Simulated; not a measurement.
# ReS: energy against volume, part 2 of 2

This session on ReS sets out to follow energy and moments against volume.

DFT r2SCAN, scalar-relativistic, plane waves, PAW. Earlier steps stand in the parts before.

**5. V/V0 = 1.3, start: large parallel starting moments**

File input.yaml:

```yaml
crystal:
  lattice:
    - [3.9895389679, 0.0, 0.0]
    - [-1.994769484, 3.4550420956, 0.0]
    - [0.0, 0.0, 5.6599448953]
  atoms:
    - { symbol: Re, position: [0.0, 0.0, 0.0], spin: 3.5 }
    - { symbol: Re, position: [0.0, 0.0, 0.5], spin: 3.5 }
    - { symbol: S, position: [0.3333333333, 0.6666666667, 0.25] }
    - { symbol: S, position: [0.6666666667, 0.3333333333, 0.75] }
basis:
  ecutwfc: 500
kpoints:
  mp_grid: { grid: [12, 12, 8] }
hamiltonian:
  xc: r2scan
scf:
  occupations: { method: gaussian, width: 0.1 }
output:
  forces: true
  stress: true
  eigenvalues: true
  populations: true
magnetization:
  spin_polarized: true
```

Command:

```console
dft run input.yaml --threads 1 --pin off --max-ram 2560MiB --backend cpu --events-out ev --progress --plain --runs-dir out
```

The log of the run:

```text
Warning: RAYON_NUM_THREADS=1 ignored (pool sized by the plan → 1); use --threads N
Engine: dft, x86_64-unknown-linux-gnu
Pseudopotentials: kind: paw
Pseudopotential: Re, paw, valence charge 15, recommended cutoff 500 eV (meta_gga), Re.paw
Pseudopotential: S, paw, valence charge 6, recommended cutoff 500 eV (meta_gga), S.paw
Functional definition: r2SCAN
  parameter k0 = 0.174
  parameter k1 = 0.065
  parameter a1 = 4.9479
  exchange = r2scan_x(k0 = k0, k1 = k1, a1 = a1)
  correlation = r2scan_c
Crystal: 4 atoms, lattice volume = 78.017 Å³
Basis set: ecut = 500 eV, 1995 PW (Γ), exchange–correlation on 120×120×180 points (64 copies of the dense FFT grid, shifted against one another)
Bands: 30, of which v1, the nominal top of the filled ones, is band 21 counted from 1 (20 counted from 0)
Symmetry: 24 space group operations
Space group: P63/mmc (ITA 194), of the structure as read, at distance tolerance 4.3e-5 Å
Magnetic group: BNS 194.263 (UNI 1493), of the structure as read, at distance tolerance 4.3e-5 Å
k-points: 95 of 1152
Non-local potential: Re, projectors of the file, l = 0: 3, l = 1: 2, l = 2: 2, l = 3: 1
Non-local potential: S, projectors of the file, l = 0: 2, l = 1: 2, l = 2: 2
PAW form: soft (Blöchl's): semilocal exchange-correlation on the pseudo side does not see the compensation charge
PAW frozen core: Re, regenerated for the run's functional (the file was generated under x = pbe(κ = 0.804, μ = 0.2195149727645171), c = pbe(β = 0.06672455060314922))
PAW frozen core: S, regenerated for the run's functional (the file was generated under x = pbe(κ = 0.804, μ = 0.2195149727645171), c = pbe(β = 0.06672455060314922))
PAW one-centre angular grid: Re, 590 points (default); XC on 160 Gauss nodes
PAW one-centre angular grid: S, 302 points (default); XC on 160 Gauss nodes
Initial density: superposition of atomic densities (chi_scale 0.1, normalization cell)
Starting moments: Σ|m| = 7 μB on 2 of 4 sites
Initial wavefunctions: pseudopotential atomic-orbital guess
Functional: x = r2scan, c = r2scan; τ floored in thin density (d = 2e-4 eV/Å³)
iter 1 solved again at ethr=1.08e-3 eV; its pass at ethr=3.10e-3 eV (dr2=4.53e-1 eV) is discarded
SCF iter   1: F=—  HF=-23568.061200 eV  |F-HF|=—  |Δ(HF+E_count)|=         —  Δρ=2.34e-2 (↑1.98e-2 ↓2.34e-2)  dr2=4.73e-1  dr2_τ=3.94e-2  dr2_m=1.70e-1  M=5.806 μB ∫|m|=5.920 μB  β_m=1.00  ethr=1.08e-3  ⟨swp⟩=2.0  Hψ=33334  notcnv=0
Mixer restart at iter 1: flushing history
preconditioner: auto → Kerker (q_TF=auto, 2.461 Å⁻¹)  [metal: Δε(μ)=0.001 eV  Ē_g=8.838 eV  σ=0.100 eV  W_gap=0.00  n_scr=22 (ndim 8)  ℏωp=21.4 eV  f_vac=0.000  D(μ)=3.57/eV (n_scr^D=34)]
spin=Collinear: Kerker preconditioning applied to the charge; magnetization (m = ρ↑ − ρ↓) channel mixes plain (no charge-response kernel on spin).
SCF iter   2: F=—  HF=-23568.549903 eV  |F-HF|=—  |Δ(HF+E_count)|=   4.89e-1  Δρ=1.40e-2 (↑1.21e-2 ↓1.40e-2)  dr2=3.00e-1  dr2_τ=5.40e-3  dr2_m=1.44e-2  M=5.498 μB ∫|m|=5.653 μB  β_m=1.00  ethr=1.08e-3  ⟨swp⟩=3.0  Hψ=12042  notcnv=0  defer=1  κ⁻¹=1.0e0(r=1)
SCF iter   3: F=—  HF=-23571.507833 eV  |F-HF|=—  |Δ(HF+E_count)|=         —  Δρ=5.77e-2 (↑5.77e-2 ↓4.95e-2)  dr2=3.84e-1  dr2_τ=3.55e-1  dr2_m=1.75e0  M=1.516 μB ∫|m|=1.946 μB  β_m=1.00  ethr=7.14e-4  ⟨swp⟩=2.0  Hψ=8396  notcnv=0  defer=329
Mixer restart at iter 3: flushing history
SCF iter   4: F=—  HF=-23569.468317 eV  |F-HF|=—  |Δ(HF+E_count)|=    2.04e0  Δρ=7.75e-3 (↑4.83e-3 ↓7.75e-3)  dr2=7.58e-2  dr2_τ=3.88e-3  dr2_m=1.40e-2  M=1.359 μB ∫|m|=1.603 μB  β_m=1.00  ethr=1.19e-4  ⟨swp⟩=3.0  Hψ=12144  notcnv=0  defer=394
SCF iter   5: F=—  HF=-23569.524574 eV  |F-HF|=—  |Δ(HF+E_count)|=   5.63e-2  Δρ=5.66e-3 (↑2.87e-3 ↓5.66e-3)  dr2=4.51e-2  dr2_τ=6.38e-4  dr2_m=4.04e-3  M=1.257 μB ∫|m|=1.410 μB  β_m=1.00  ethr=1.19e-4  ⟨swp⟩=2.7  Hψ=10840  notcnv=0  defer=391  κ⁻¹=1.0e0(r=1)
SCF iter   6: F=—  HF=-23569.772361 eV  |F-HF|=—  |Δ(HF+E_count)|=         —  Δρ=1.45e-2 (↑1.31e-2 ↓1.45e-2)  dr2=1.03e-2  dr2_τ=2.27e-2  dr2_m=1.33e-1  M=0.231 μB ∫|m|=0.410 μB  β_m=1.00  ethr=1.07e-4  ⟨swp⟩=2.0  Hψ=9104  notcnv=0  defer=464
Mixer restart at iter 6: flushing history
SCF iter   7: F=—  HF=-23569.526926 eV  |F-HF|=—  |Δ(HF+E_count)|=   2.45e-1  Δρ=2.44e-3 (↑2.43e-3 ↓2.44e-3)  dr2=1.10e-3  dr2_τ=1.06e-3  dr2_m=3.97e-3  M=0.414 μB ∫|m|=0.470 μB  β_m=0.38  ethr=1.19e-4  ⟨swp⟩=2.0  Hψ=11217  notcnv=0  defer=485
SCF iter   8: F=—  HF=-23569.528156 eV  |F-HF|=—  |Δ(HF+E_count)|=   1.23e-3  Δρ=2.21e-3 (↑2.21e-3 ↓2.16e-3)  dr2=7.79e-4  dr2_τ=9.55e-5  dr2_m=3.21e-3  M=0.458 μB ∫|m|=0.505 μB  β_m=1.00  ethr=2.61e-6  ⟨swp⟩=2.2  Hψ=10343  notcnv=0  defer=471  κ⁻¹=1.0e0(r=1)
SCF iter   9: F=—  HF=-23569.537075 eV  |F-HF|=—  |Δ(HF+E_count)|=   8.92e-3  Δρ=2.36e-3 (↑2.36e-3 ↓2.14e-3)  dr2=3.15e-4  dr2_τ=5.82e-4  dr2_m=3.55e-3  M=0.676 μB ∫|m|=0.720 μB  β_m=1.00  ethr=1.85e-6  ⟨swp⟩=2.0  Hψ=9768  notcnv=0  defer=468  κ⁻¹=1.0e0(r=1)
SCF iter  10: F=—  HF=-23569.546291 eV  |F-HF|=—  |Δ(HF+E_count)|=   9.22e-3  Δρ=2.16e-3 (↑2.16e-3 ↓1.90e-3)  dr2=7.56e-4  dr2_τ=5.74e-4  dr2_m=2.58e-3  M=0.989 μB ∫|m|=1.046 μB  β_m=1.00  ethr=7.49e-7  ⟨swp⟩=3.2  Hψ=12245  notcnv=0  defer=460
Mixer restart at iter 10: flushing history
SCF iter  11: F=—  HF=-23569.551102 eV  |F-HF|=—  |Δ(HF+E_count)|=   4.81e-3  Δρ=2.07e-3 (↑2.07e-3 ↓1.89e-3)  dr2=7.45e-4  dr2_τ=3.24e-4  dr2_m=2.42e-3  M=1.092 μB ∫|m|=1.167 μB  β_m=1.00  ethr=7.49e-7  ⟨swp⟩=2.7  Hψ=10184  notcnv=0  defer=452  κ⁻¹=1.0e0(r=1)
SCF iter  12: F=—  HF=-23569.550925 eV  |F-HF|=—  |Δ(HF+E_count)|=   1.77e-4  Δρ=1.72e-3 (↑1.72e-3 ↓1.60e-3)  dr2=6.76e-4  dr2_τ=2.25e-4  dr2_m=1.62e-3  M=1.155 μB ∫|m|=1.241 μB  β_m=1.00  ethr=7.49e-7  ⟨swp⟩=2.0  Hψ=9774  notcnv=0  defer=453  κ⁻¹=1.4e-1(r=2)
SCF iter  13: F=—  HF=-23569.534937 eV  |F-HF|=—  |Δ(HF+E_count)|=   1.60e-2  Δρ=1.77e-3 (↑1.77e-3 ↓1.72e-3)  dr2=1.86e-4  dr2_τ=3.90e-4  dr2_m=2.12e-3  M=1.281 μB ∫|m|=1.410 μB  β_m=1.00  ethr=7.49e-7  ⟨swp⟩=3.2  Hψ=12612  notcnv=0  defer=453  κ⁻¹=5.0e-4(r=3)
SCF iter  14: F=—  HF=-23569.541747 eV  |F-HF|=—  |Δ(HF+E_count)|=   6.81e-3  Δρ=6.17e-4 (↑5.69e-4 ↓6.17e-4)  dr2=2.62e-4  dr2_τ=2.13e-5  dr2_m=1.25e-4  M=1.196 μB ∫|m|=1.293 μB  β_m=1.00  ethr=4.42e-7  ⟨swp⟩=3.6  Hψ=13893  notcnv=0  defer=451  κ⁻¹=3.5e-4(r=4)
SCF iter  15: F=—  HF=-23569.539128 eV  |F-HF|=—  |Δ(HF+E_count)|=   2.62e-3  Δρ=1.90e-4 (↑1.90e-4 ↓1.63e-4)  dr2=3.06e-5  dr2_τ=1.05e-6  dr2_m=5.05e-6  M=1.133 μB ∫|m|=1.222 μB  β_m=1.00  ethr=4.42e-7  ⟨swp⟩=2.0  Hψ=9741  notcnv=0  defer=451  κ⁻¹=2.2e-4(r=5)
SCF iter  16: F=—  HF=-23569.539170 eV  |F-HF|=—  |Δ(HF+E_count)|=   4.23e-5  Δρ=1.19e-4 (↑1.18e-4 ↓1.19e-4)  dr2=1.03e-5  dr2_τ=7.04e-7  dr2_m=4.18e-6  M=1.138 μB ∫|m|=1.228 μB  β_m=1.00  ethr=7.28e-8  ⟨swp⟩=2.2  Hψ=8326  notcnv=0  defer=451  κ⁻¹=6.7e-5(r=6)
SCF iter  17: F=—  HF=-23569.539157 eV  |F-HF|=—  |Δ(HF+E_count)|=   1.35e-5  Δρ=5.17e-5 (↑5.17e-5 ↓3.49e-5)  dr2=2.47e-6  dr2_τ=5.07e-8  dr2_m=1.64e-7  M=1.124 μB ∫|m|=1.212 μB  β_m=1.00  ethr=2.45e-8  ⟨swp⟩=2.1  Hψ=9782  notcnv=0  defer=451  κ⁻¹=4.3e-5(r=7)
SCF iter  18: F=—  HF=-23569.539134 eV  |F-HF|=—  |Δ(HF+E_count)|=   2.28e-5  Δρ=7.67e-5 (↑7.67e-5 ↓6.45e-5)  dr2=5.76e-7  dr2_τ=5.81e-7  dr2_m=3.37e-6  M=1.131 μB ∫|m|=1.220 μB  β_m=1.00  ethr=5.89e-9  ⟨swp⟩=2.0  Hψ=9721  notcnv=0  defer=451  κ⁻¹=1.7e-5(r=8)
SCF iter  19: F=—  HF=-23569.539142 eV  |F-HF|=—  |Δ(HF+E_count)|=   7.78e-6  Δρ=5.52e-5 (↑5.52e-5 ↓5.05e-5)  dr2=2.09e-7  dr2_τ=3.44e-7  dr2_m=1.93e-6  M=1.136 μB ∫|m|=1.225 μB  β_m=1.00  ethr=1.37e-9  ⟨swp⟩=2.5  Hψ=9959  notcnv=0  defer=451  κ⁻¹=2.5e-6(r=8)
SCF iter  20: F=—  HF=-23569.539143 eV  |F-HF|=—  |Δ(HF+E_count)|=   1.87e-6  Δρ=2.62e-5 (↑2.62e-5 ↓2.55e-5)  dr2=5.44e-8  dr2_τ=8.77e-8  dr2_m=4.60e-7  M=1.139 μB ∫|m|=1.228 μB  β_m=1.00  ethr=4.99e-10  ⟨swp⟩=3.3  Hψ=11164  notcnv=0  defer=451  κ⁻¹=4.5e-7(r=8)
SCF iter  21: F=—  HF=-23569.539144 eV  |F-HF|=—  |Δ(HF+E_count)|=   6.92e-7  Δρ=6.83e-6 (↑6.83e-6 ↓6.29e-6)  dr2=1.18e-8  dr2_τ=4.23e-9  dr2_m=2.70e-8  M=1.142 μB ∫|m|=1.232 μB  β_m=1.00  ethr=1.30e-10  ⟨swp⟩=3.0  Hψ=11791  notcnv=0  defer=451  κ⁻¹=5.4e-7(r=8)
SCF iter  22: F=—  HF=-23569.539144 eV  |F-HF|=—  |Δ(HF+E_count)|=   1.78e-7  Δρ=3.64e-6 (↑3.09e-6 ↓3.64e-6)  dr2=5.13e-9  dr2_τ=9.10e-10  dr2_m=5.94e-9  M=1.143 μB ∫|m|=1.233 μB  β_m=1.00  ethr=2.81e-11  ⟨swp⟩=3.2  Hψ=11161  notcnv=0  defer=451  κ⁻¹=2.0e-6(r=8)
SCF iter  23: F=—  HF=-23569.539144 eV  |F-HF|=—  |Δ(HF+E_count)|=   3.15e-8  Δρ=2.48e-6 (↑2.00e-6 ↓2.48e-6)  dr2=3.42e-9  dr2_τ=3.69e-10  dr2_m=2.14e-9  M=1.142 μB ∫|m|=1.232 μB  β_m=1.00  ethr=1.22e-11  ⟨swp⟩=3.2  Hψ=11153  notcnv=0  defer=451  κ⁻¹=1.5e-5(r=8)
SCF iter  24: F=—  HF=-23569.539144 eV  |F-HF|=—  |Δ(HF+E_count)|=   5.08e-9  Δρ=1.82e-6 (↑1.82e-6 ↓1.60e-6)  dr2=7.64e-10  dr2_τ=1.80e-10  dr2_m=1.84e-9  M=1.142 μB ∫|m|=1.232 μB  β_m=1.00  ethr=8.14e-12  ⟨swp⟩=7.0  Hψ=25225  notcnv=0  κ⁻¹=3.3e-6(r=8)
SCF iter  25: F=-23569.539144 eV  HF=-23569.539144 eV  |F-HF|=1.16e-9  |Δ(HF+E_count)|=   1.07e-8  Δρ=8.41e-7 (↑7.05e-7 ↓8.41e-7)  dr2=2.45e-10  dr2_τ=2.56e-11  dr2_m=3.55e-10  M=1.142 μB ∫|m|=1.232 μB  ethr=1.82e-12  ⟨swp⟩=3.4  Hψ=14626  notcnv=0
SCF 1 converged in 25 iterations: F = -23569.539144 eV  dr2 = 2.45e-10
Symmetry: 12 space group operations
k-points: 130 of 1152
Initial density: read from a saved state, or passed on in memory by an earlier SCF of this step, an earlier step, the calling program or the single point that the run made first
Starting moments: Σ|m| = 7 μB on 2 of 4 sites; this step starts from the density that it was given
Initial wavefunctions: those read from a saved state, or passed on in memory by an earlier step or the calling program
iter 1 solved again at ethr=1.00e-12 eV; its pass at ethr=2.38e-6 eV (dr2=2.45e-10 eV) is discarded
SCF iter   1: F=—  HF=-23569.539144 eV  |F-HF|=—  |Δ(HF+E_count)|=         —  Δρ=8.40e-7 (↑7.06e-7 ↓8.40e-7)  dr2=2.45e-10  dr2_τ=2.54e-11  dr2_m=3.55e-10  M=1.142 μB ∫|m|=1.232 μB  ethr=1.00e-12  ⟨swp⟩=1.0  Hψ=38695  notcnv=0
preconditioner: auto → Kerker (q_TF=auto, 2.461 Å⁻¹)  [metal: Δε(μ)=0.016 eV  Ē_g=8.438 eV  σ=0.100 eV  W_gap=0.09  n_scr=22 (ndim 8)  ℏωp=21.4 eV  f_vac=0.005  D(μ)=3.26/eV (n_scr^D=22)]
spin=Collinear: Kerker preconditioning applied to the charge; magnetization (m = ρ↑ − ρ↓) channel mixes plain (no charge-response kernel on spin).
SCF iter   2: F=—  HF=-23569.510008 eV  |F-HF|=—  |Δ(HF+E_count)|=   2.91e-2  Δρ=1.75e-3 (↑1.75e-3 ↓1.56e-3)  dr2=3.74e-3  dr2_τ=4.81e-4  dr2_m=1.27e-3  M=0.540 μB ∫|m|=1.029 μB  ethr=2.38e-6  ⟨swp⟩=1.0  Hψ=37979  notcnv=0
SCF iter   3: F=—  HF=-23569.535781 eV  |F-HF|=—  |Δ(HF+E_count)|=   2.58e-2  Δρ=5.99e-4 (↑3.55e-4 ↓5.99e-4)  dr2=1.52e-4  dr2_τ=1.51e-5  dr2_m=1.45e-4  M=1.013 μB ∫|m|=1.095 μB  ethr=2.38e-6  ⟨swp⟩=1.0  Hψ=23254  notcnv=0
SCF iter   4: F=—  HF=-23569.539133 eV  |F-HF|=—  |Δ(HF+E_count)|=   3.35e-3  Δρ=2.92e-5 (↑2.92e-5 ↓2.85e-5)  dr2=1.61e-7  dr2_τ=5.15e-8  dr2_m=5.45e-7  M=1.143 μB ∫|m|=1.232 μB  ethr=7.87e-7  ⟨swp⟩=1.0  Hψ=17324  notcnv=0
an SCF along what the orbitals of the run's state read of its open shells (or to have them read: on a GPU, or by another smearing), with 12 of the crystal's symmetry operations given up (130 k-points in place of 95), reached no lower state that the run goes on to. This is no proof of a minimum
at 1 of the mixer's solves, the last at iteration 9, it left a direction of its history that read negative out of its fit and stepped the other way along it
this state was not tested for a lower state beside it, because the mixer in use, unlike msr1, does not test its closes by its own steps (another_mixer; see scf.mixing.algorithm and scf.lower_state_search)
SCF converged after 25 iterations
Magnetization: 1.1417 μB (21.5709 up, 20.4291 down)
Absolute magnetization: 1.2316 μB (∫|ρ↑−ρ↓|, with the PAW one-centre terms)
Spin contamination: 0.0232 ħ² per cell (⟨S²⟩ above its minimum at these occupations)
Per-site moments (μB) at R_I (Å): [(0.47606131702621857, 1.1150981918559453), (0.47606131702621846, 1.1150981918559453), (-0.007439718513779896, 1.1150981918559453), (-0.007439718513780003, 1.1150981918559453)]
Free energy (F): -23569.539144 eV
Harris-Foulkes:  -23569.539144 eV  (|F-HF|=1.16e-9)
Internal energy: -23569.522862 eV  (E = F + TS)
E sigma→0 (E₀):  -23569.531003 eV
Entropy (-TS):   -0.016282 eV (-4.070 meV/atom)
Fermi energy:    12.464159 eV
--- Per-component energies (eV) ---
  E_band       = -462.308754
  E_kinetic    = 1274.880776
  E_local      = -2836.744104  (includes V_loc(G=0)·N_el)
  E_nonlocal   = 163.791263
  E_hartree    = 1019.350508
  E_xc         = -944.106532
  E_vxc        = -851.740418  (∫ρ·V_xc dr)
  E_paw        = -18599.029300  (= ΣΔE_a)
  E_vpaw       = -294.483539  (= ΣTr[D̂ρ^β])
  E_aug_tail   = -0.000071  (compensation charges beyond the density's cutoff)
  E_vtau       = 43.285917  (kinetic-family band-sum trace: ∫τ·v_τ [+ j·A + Jᵃ·Aᵃ] dr)
  E_ewald      = -3646.504128
  E_core_change = -1.161275  (= ΣΔE_core)
  E_smearing   = -0.016282  (= −TS)
  E_closure    = 0.000000  (closes the sum)
  Σ components = -23569.539144   (vs F -23569.539144, Δ=0.00e0)
--- Forces (eV/Å), atoms counted from 1 ---
  atom   1  Re     0.00000000     0.00000000    -0.00000000
  atom   2  Re     0.00000000     0.00000000     0.00000000
  atom   3  S     -0.00000000    -0.00000000     0.00000000
  atom   4  S      0.00000000     0.00000000    -0.00000000
  max |Σ_I F_I| component: 1.16e-18 eV/Å
--- Stress (GPa, compression-positive) ---
      -25.992556      -0.000000      -0.000000
       -0.000000     -25.992556       0.000000
       -0.000000       0.000000     -37.606282
  P = ⅓ Tr σ = -29.8638 GPa (-298.638 kbar)
--- Band table (eV; the first three rows and the last of 190) ---
  k-point 0 ↑: bands = ["-69.7983", "-69.7682", "-31.4105", "-31.0913", "-31.0913", "-31.0377", "-31.0377", "-30.8901", "-3.2111", "-1.6067", "5.1050", "6.5013", "6.5013", "8.0576", "9.3257", "9.3257", "9.7614", "9.7614", "10.1496", "10.8169", "10.8169", "13.1729", "13.1729", "13.3833", "14.9812", "15.5397", "15.8111", "15.8111", "18.2485", "18.2485"]
  k-point 1 ↑: bands = ["-69.7972", "-69.7693", "-31.3913", "-31.0893", "-31.0893", "-31.0398", "-31.0398", "-30.9106", "-3.1618", "-1.6871", "5.2549", "6.5632", "6.5632", "8.1840", "9.0410", "9.0410", "9.8313", "9.8313", "9.8348", "11.0556", "11.0556", "13.0924", "13.0924", "13.7501", "14.2620", "15.6821", "15.6821", "16.0030", "18.4676", "18.4676"]
  k-point 2 ↑: bands = ["-69.7939", "-69.7726", "-31.3364", "-31.0835", "-31.0835", "-31.0456", "-31.0456", "-30.9686", "-3.0182", "-1.9027", "5.6773", "6.7466", "6.7466", "8.3798", "8.4982", "8.4982", "9.3452", "10.0365", "10.0365", "11.3193", "11.3193", "13.0763", "13.0763", "13.1086", "14.5617", "15.3146", "15.3146", "16.4605", "19.0274", "19.0274"]
  k-point 94 ↓: bands = ["-69.5110", "-69.5110", "-30.8757", "-30.8757", "-30.6484", "-30.6484", "-30.6477", "-30.6477", "-1.9866", "-1.9866", "6.2710", "6.2710", "6.3102", "6.3102", "7.7629", "7.7629", "11.3508", "11.3508", "11.6568", "11.6568", "12.8324", "12.8324", "13.1103", "13.1103", "15.6189", "15.6189", "16.5902", "16.5902", "18.0937", "18.0937"]
--- Löwdin populations: 4 sites ---
  site symbol       q [e]    m [muB]
     0     Re     14.6082     0.5914
     1     Re     14.6082     0.5914
     2      S      6.2331    -0.0181
     3      S      6.2331    -0.0181
  spilling = 0.007558 (of n_electrons = 42.000000)
```

Wall time 12 min (1 thread of AMD EPYC (Zen 3), shared host); peak memory 1.9 GiB.

This run gives -5892.3828 eV/atom at zero smearing, pressure -29.86 GPa and no gap on the mesh. Site moments in spheres: Re +0.48 (×2) μB; cell moment 1.14 μB. The log warns that the state wasn't tested for a lower one.

**6. What the volume changes**

The cell is scaled evenly at fixed fractional positions; V0 is the volume of the base cell. Start: large parallel starting moments. The moments by site are integrated in spheres around the atoms, sized by the neighbour distance.

```
V/V0  energy above the lowest (meV/atom)  pressure (GPa)  cell moment (μB)  site moments (μB)
1.06                                0.00           -11.3              0.00     none over 0.05
1.12                                87.3           -19.2              0.00     none over 0.05
1.20                                 260           -26.1              0.00     none over 0.05
1.30                                 525           -29.9              1.14      Re +0.48 (×2)
```

**7. Results**

What follows sums up all 2 parts.

| quantity | value |
| --- | --- |
| lowest point, start “large parallel starting moments” | V/V0 = 1.06 |

For the start “large parallel starting moments” the lowest point lies at V/V0 = 1.06, the smallest volume tried; all points are expanded cells, and the minimum lies below them. The moments vanish at V/V0 = 1.20 and below and stand from 1.30 up, reaching 0.48 μB: expansion narrows the bands and favours magnetism. The magnetic state reached may not be the lowest one. Spin-orbit coupling is left out for Re. The small moment in this metal comes from r2SCAN alone, which enlarges such moments; no other functional was run here.
